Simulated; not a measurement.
# TaP2: the cost of one run

Computed with an electronic-structure code (DFT PBE, scalar-relativistic, plane waves, PAW, unless a step's input says otherwise).

8 further runs of the same task are left out: 1 that didn't finish, 7 set aside as unsound or not needed.

### Step 1. Starting point

Symmetry: P6_3/mmc, No. 194, hexagonal system. Conventional cell: a = 3.340 Å, b = 3.340 Å, c = 13.946 Å, α = 90.00°, β = 90.00°, γ = 120.00°. Ta (site symmetry -6m2) is surrounded by 6 S at 2.48 Å. S (site symmetry 3m) is surrounded by 3 Ta at 2.48 Å.

As a file:

```xyz
6
Lattice="3.3402 0.0000 0.0000 -1.6701 2.8927 0.0000 0.0000 0.0000 13.9462" Properties=species:S:1:pos:R:3 pbc="T T T"
Ta    0.0000    0.0000    3.4866
Ta    0.0000    0.0000   10.4597
S     0.0000    1.9285    1.9232
S     1.6701    0.9642    8.8963
S     1.6701    0.9642   12.0230
S     0.0000    1.9285    5.0499
```

It goes back to an entry of the Materials Project.

This cell was relaxed beforehand with the same method: volume 22.46 Å³/atom, gap on the mesh none (metal).

### Step 2. S → P: the starting cell

The start of TaP2: fractional positions of relaxed TaS2, cell scaled by 1.007, a guess from tabulated radii.

### Step 3. Probe: one point at the start (TaP2)

The input, input.yaml:

```yaml
crystal:
  lattice:
    - [3.3637134518, 0.0, 0.0]
    - [-1.6818567259, 2.9130613003, 0.0]
    - [0.0, 0.0, 14.044199788]
  atoms:
    - { symbol: Ta, position: [0.0, 0.0, 0.25] }
    - { symbol: Ta, position: [0.0, 0.0, 0.75] }
    - { symbol: P, position: [0.3333333333, 0.6666666667, 0.1379011226] }
    - { symbol: P, position: [0.6666666667, 0.3333333333, 0.6379011226] }
    - { symbol: P, position: [0.6666666667, 0.3333333333, 0.8620988774] }
    - { symbol: P, position: [0.3333333333, 0.6666666667, 0.3620988774] }
basis:
  ecutwfc: 420
kpoints:
  mp_grid: { grid: [6, 6, 2] }
hamiltonian:
  xc: pbe
scf:
  occupations: { method: gaussian, width: 0.1 }
output:
  forces: true
  stress: true
  eigenvalues: true
```

On the command line:

```sh
dft run input.yaml --threads 1 --pin off --max-ram 2560MiB --backend cpu --events-out ev --progress --plain --runs-dir out
```

**Question.** How long does this run take on 1 thread of AMD EPYC 7R43 (Zen 3), shared host, and how much memory does it need?

About 3.6 s, with a peak of 0.43 GiB.
